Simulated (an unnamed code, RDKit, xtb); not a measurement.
# C6H7FS: which of the isomers drawn lies lowest?, part 2 of 2

Which of a sample of isomers of C6H7FS is the most stable in the gas at 298.15 K, and what are its properties? The sample is small against all isomers, and the most stable one of this formula need not be in it.

xtb, the unnamed code and PySCF; isolated molecules. The steps go on from the part before.

### 10 c775a at MP2/def2-TZVPP

File input.yaml:

```yaml
crystal:
  periodic: [false, false, false]
  atoms:
    - {symbol: C, position_ang: [2.774653, 0.404915, -0.999848]}
    - {symbol: C, position_ang: [1.384084, 0.037135, -0.578767]}
    - {symbol: C, position_ang: [0.590099, -0.987576, -1.026744]}
    - {symbol: C, position_ang: [-0.694104, -1.040856, -0.396898]}
    - {symbol: C, position_ang: [-0.873642, -0.051593, 0.532745]}
    - {symbol: C, position_ang: [-2.088960, 0.194053, 1.379079]}
    - {symbol: F, position_ang: [-3.057981, -0.744198, 1.095670]}
    - {symbol: S, position_ang: [0.541026, 0.962694, 0.645760]}
    - {symbol: H, position_ang: [3.127235, -0.296682, -1.770329]}
    - {symbol: H, position_ang: [2.823717, 1.422288, -1.423260]}
    - {symbol: H, position_ang: [3.486256, 0.366034, -0.157974]}
    - {symbol: H, position_ang: [0.917923, -1.692102, -1.793910]}
    - {symbol: H, position_ang: [-1.463049, -1.781110, -0.617632]}
    - {symbol: H, position_ang: [-1.845589, 0.129420, 2.456032]}
    - {symbol: H, position_ang: [-2.510765, 1.198864, 1.190251]}
basis:
  gaussian: {orbitals: def2-TZVPP}
correlation: {method: mp2, frozen_orbitals: {C: 1, S: 5, H: 0, F: 1}}
```

Launch:

```console
dft run input.yaml --threads 4 --pin off --max-ram 7830MiB --events-out events.jsonl --progress --plain --runs-dir runs
```

The program printed:

```text
Warning: RAYON_NUM_THREADS=4 ignored (pool sized by the plan → 4); use --threads N
Functional definition: HF
  name "HF"
  exchange = exact_x
  correlation = 0
2150 factors; integrals over basis functions are off by at most 1.1e-3 eV
mean field evaluation 1: about -19814.1993 eV, gradient 4.3e1 eV
mean field evaluation 2: about -19814.6739 eV, gradient 4.3e1 eV
mean field evaluation 4: about -19819.8416 eV, gradient 6.3e0 eV
mean field evaluation 8: about -19819.9889 eV, gradient 5.2e-1 eV
mean field evaluation 16: about -19819.9915 eV, gradient 1.4e-6 eV
mean field -19819.99154827 eV, -728.3712549262 hartree, gradient 1.4e-6 eV, S^2 0.000000; 0 other end points of the search recorded, 0 dependent functions left out; unrestricted orbitals would lower it
12 core orbitals not correlated: weight in the atoms' cores, before any rotation towards them, 1.000 or more for the frozen orbitals, at most 0.000 for the correlated occupied ones
reference -19819.99154827 eV, -728.3712549262 hartree; 22, 22 occupied and 323, 323 virtual orbitals, 2150 factors
second order -38.06128702 eV of doubles, -0.00000000 eV of singles
Total energy: -19858.05283529 eV, -729.7699814252 hartree
```

Run time: 12 s. Hardware: 4 threads of Arm Neoverse V1, shared host; peak memory 1.3 GiB.

### 11 c847a at CCSD(T)/def2-SVP

File input.yaml:

```yaml
basis:
  gaussian: {orbitals: def2-SVP}
crystal:
  periodic: [false, false, false]
  atoms:
    - {symbol: C, position_ang: [0.302837, 1.157336, 0.876044]}
    - {symbol: C, position_ang: [-0.924966, 0.268504, 0.896205]}
    - {symbol: C, position_ang: [-0.778233, -1.167775, 0.933008]}
    - {symbol: C, position_ang: [0.266626, -2.043458, 0.979655]}
    - {symbol: C, position_ang: [-0.618111, -3.264881, 0.979760]}
    - {symbol: C, position_ang: [-1.826825, -2.267692, 0.929583]}
    - {symbol: F, position_ang: [1.485599, 0.483779, 1.111044]}
    - {symbol: S, position_ang: [-2.408949, 0.983527, 0.833057]}
    - {symbol: H, position_ang: [0.369074, 1.644017, -0.113407]}
    - {symbol: H, position_ang: [0.188231, 1.949670, 1.633822]}
    - {symbol: H, position_ang: [1.348629, -1.908511, 1.006687]}
    - {symbol: H, position_ang: [-0.557784, -3.891318, 1.886868]}
    - {symbol: H, position_ang: [-0.512032, -3.925930, 0.101914]}
    - {symbol: H, position_ang: [-2.489589, -2.283630, 1.808797]}
    - {symbol: H, position_ang: [-2.446396, -2.319644, 0.020756]}
correlation: {method: ccsd_t, frozen_orbitals: {C: 1, S: 5, H: 0, F: 1}}
```

Launch:

```console
dft run input.yaml --threads 4 --pin off --max-ram 7830MiB --events-out events.jsonl --progress --plain --runs-dir runs
```

The program printed, shortened:

```text
Warning: RAYON_NUM_THREADS=4 ignored (pool sized by the plan → 4); use --threads N
[... 2 set-up lines as earlier in the session ...]
[...]
1530 factors; integrals over basis functions are off by at most 1.5e-3 eV
[...]
mean field -19804.30918519 eV, -727.7949387127 hartree, gradient 1.2e-6 eV, S^2 0.000000; 0 other end points of the search recorded, 0 dependent functions left out; unrestricted orbitals would lower it
12 core orbitals not correlated: weight in the atoms' cores, before any rotation towards them, 1.000 or more for the frozen orbitals, at most 0.000 for the correlated occupied ones
reference -19804.30918519 eV, -727.7949387127 hartree; 22, 22 occupied and 117, 117 virtual orbitals, 1530 factors
second order -30.28393755 eV of doubles, -0.00000000 eV of singles
cycle   1  -30.91110559 eV  change   -6.3e-1 eV  update   1.4e-1
[...]
cycle  10  -31.98240614 eV  change   -2.9e-6 eV  update   2.8e-5
perturbative correction -1.20326717 eV, -0.0442192528 hartree
Total energy: -19837.49485850 eV, -729.0144897128 hartree
```

Run time: 44 s. Hardware: 4 threads of Arm Neoverse V1, shared host; peak memory 1.4 GiB.

For c775a, c847a the log finds that unrestricted Hartree-Fock orbitals lie lower, a sign to watch the closed-shell reference there.

### 12 Putting it together

Energies in kcal/mol from c775a; G adds the thermal terms to the CCSD(T)/def2-SVP + MP2/def2-TZVPP - MP2/def2-SVP energy. The columns left of the relaxed level are at the tight-binding geometries.

```tsv
label	SMILES	spin	GFN2-xTB	HF/STO-3G	r2SCAN-D4/def2-SVP	B3LYP/def2-SVP	HF/def2-SVP	MP2/def2-SVP	CCSD(T)/def2-SVP + MP2/def2-TZVPP - MP2/def2-SVP	G	share at equilibrium	T1
c775a	Cc1ccc(CF)s1	singlet	0.0	0.0	0.0	0.0	0.0	0.0	0.0	0.0	100.0 %	0.011
c704a	C#C[C@@H]1SCC[C@H]1F	singlet	31.5	26.6	41.4	38.4	32.6	36.5	34.2	34.4	< 0.1 %	0.011
c847a	FCC(=S)C1=CCC1	singlet	32.7	58.8	38.2	36.1	36.5	40.4	39.7	39.5	< 0.1 %	0.016
```

Lowest found: c775a, `Cc1ccc(CF)s1`, a singlet. Bond lengths: C1–C2 1.499 Å, C2–C3 1.372 Å, C3–C4 1.431 Å, C4–C5 1.369 Å, C5–C6 1.501 Å, C6–F7 1.378 Å, C2–S8 1.751 Å, C5–S8 1.744 Å, C1–H9 1.100 Å, C1–H10 1.103 Å, C1–H11 1.103 Å, C3–H12 1.092 Å, C4–H13 1.090 Å, C6–H14 1.106 Å, C6–H15 1.106 Å. Some angles: C1–C2–C3 129.0°, C1–C2–S8 120.9°, C3–C2–S8 110.2°, C2–C3–C4 113.8°, C3–C4–C5 112.9°, C4–C5–C6 127.4°, C4–C5–S8 111.0°, C6–C5–S8 121.7°, C5–C6–F7 110.0°, C2–S8–C5 92.2°.

```xyz
15

C     2.7747    0.4049   -0.9998
C     1.3841    0.0371   -0.5788
C     0.5901   -0.9876   -1.0267
C    -0.6941   -1.0409   -0.3969
C    -0.8736   -0.0516    0.5327
C    -2.0890    0.1941    1.3791
F    -3.0580   -0.7442    1.0957
S     0.5410    0.9627    0.6458
H     3.1272   -0.2967   -1.7703
H     2.8237    1.4223   -1.4233
H     3.4863    0.3660   -0.1580
H     0.9179   -1.6921   -1.7939
H    -1.4630   -1.7811   -0.6176
H    -1.8456    0.1294    2.4560
H    -2.5108    1.1989    1.1903
```

### 13 Outcome

The summary covers parts 1 to 2.

| quantity | value |
| --- | --- |
| lowest structure found | Cc1ccc(CF)s1, singlet |
| next finalist | C#C[C@@H]1SCC[C@H]1F, singlet, 34.4 kcal/mol higher in G |
| share at equilibrium, among the finalists | 100.0 % |
| funnel | 26 starts, 25 minima at GFN2-xTB, 7 screening runs, 3 relaxed, 3 ranked |

In words: The lowest structure found is `Cc1ccc(CF)s1`. Among the finalists first place is clear (34.4 kcal/mol); structures outside the list aren't covered. GFN2-xTB, HF/STO-3G, r2SCAN-D4/def2-SVP, B3LYP/def2-SVP, HF/def2-SVP and MP2/def2-SVP already put its bonding pattern lowest among the structures in one piece. The search is not exhaustive (a finite list of starts, one conformer a finalist), so a lower isomer can't be ruled out. Only 13 drawn patterns were tried, so whole families of isomers are missing, and the result ranks this sample alone. The lowest isomer need not be the one that is made and kept in a bottle, which depends on barriers.
